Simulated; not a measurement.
**Hf2HC: a trial structure relaxed**

Where does Hf2HC go from the start given, LiVS2 type (P-3m1, No. 164)?

Method: DFT PBE, scalar-relativistic, plane waves, PAW.

### Step 1. The structure to begin with

It takes space group P-3m1 (No. 164, trigonal). Conventional cell: a = 3.064 Å, b = 3.064 Å, c = 5.563 Å, α = 90.00°, β = 90.00°, γ = 120.00°. Hf (site symmetry 3m) has 3 C at 2.20 Å and 3 H at 2.30 Å in its first shell of neighbours. H (site symmetry -3m) is surrounded by 6 Hf at 2.30 Å. Around C (site symmetry -3m) lie 6 Hf at 2.20 Å.

Structure file:

```
Hf H C
1.0
     3.06372    0.00000    0.00000
    -1.53186    2.65326    0.00000
     0.00000    0.00000    5.56324
Hf H C
2 1 1
Cartesian
  0.0000 1.7688 1.3074
  1.5319 0.8844 4.2559
  0.0000 0.0000 2.7816
  0.0000 0.0000 0.0000
```

### Step 2. A first look at the start

The input, input.yaml:

```yaml
crystal:
  lattice:
    - [3.0637218118, 0.0, 0.0]
    - [-1.5318609059, 2.6532609192, 0.0]
    - [0.0, 0.0, 5.5632400758]
  atoms:
    - { symbol: Hf, position: [0.3333333333, 0.6666666667, 0.235] }
    - { symbol: Hf, position: [0.6666666667, 0.3333333333, 0.765] }
    - { symbol: H, position: [0.0, 0.0, 0.5] }
    - { symbol: C, position: [0.0, 0.0, 0.0] }
basis:
  ecutwfc: 420
kpoints:
  mp_grid: { grid: [6, 6, 4] }
hamiltonian:
  xc: pbe
scf:
  occupations: { method: gaussian, width: 0.1 }
  lower_state_search: "off"
output:
  forces: true
  stress: true
  eigenvalues: true
```

Run with:

```
> dft run input.yaml --threads 1 --pin off --max-ram 2560MiB --backend cpu --events-out ev --progress --plain --runs-dir out
```

Output, shortened:

```text
[...]
SCF converged after 7 iterations
Free energy (F): -31711.534851 eV
[...]
E sigma→0 (E₀):  -31711.532747 eV
Entropy (-TS):   -0.004210 eV (-1.052 meV/atom)
Fermi energy:    21.475903 eV
[...]
--- Forces (eV/Å), atoms counted from 1 ---
  atom   1  Hf     0.00000000     0.00000000     0.95042091
  atom   2  Hf    -0.00000000    -0.00000000    -0.95042091
  atom   3  H      0.00000000    -0.00000000     0.00000000
  atom   4  C     -0.00000000     0.00000000     0.00000000
[...]
--- Stress (GPa, compression-positive) ---
       32.329035      -0.000000      -0.000000
       -0.000000      32.329035      -0.000000
       -0.000000       0.000000       1.927811
  P = ⅓ Tr σ = 22.1953 GPa (221.953 kbar)
--- Band table (eV; the first three rows and the last of 24) ---
[...]
```

Run time: 2.6 s. Hardware: 1 thread of Arm Neoverse V1, shared host; peak memory 0.32 GiB.

The probe gives pressure 22.2 GPa, largest force 0.95 eV/Å, gap on this mesh none (metal). Stress or forces are large, so a loose relaxation on a coarse mesh comes first.

[end of part 1 of 3]
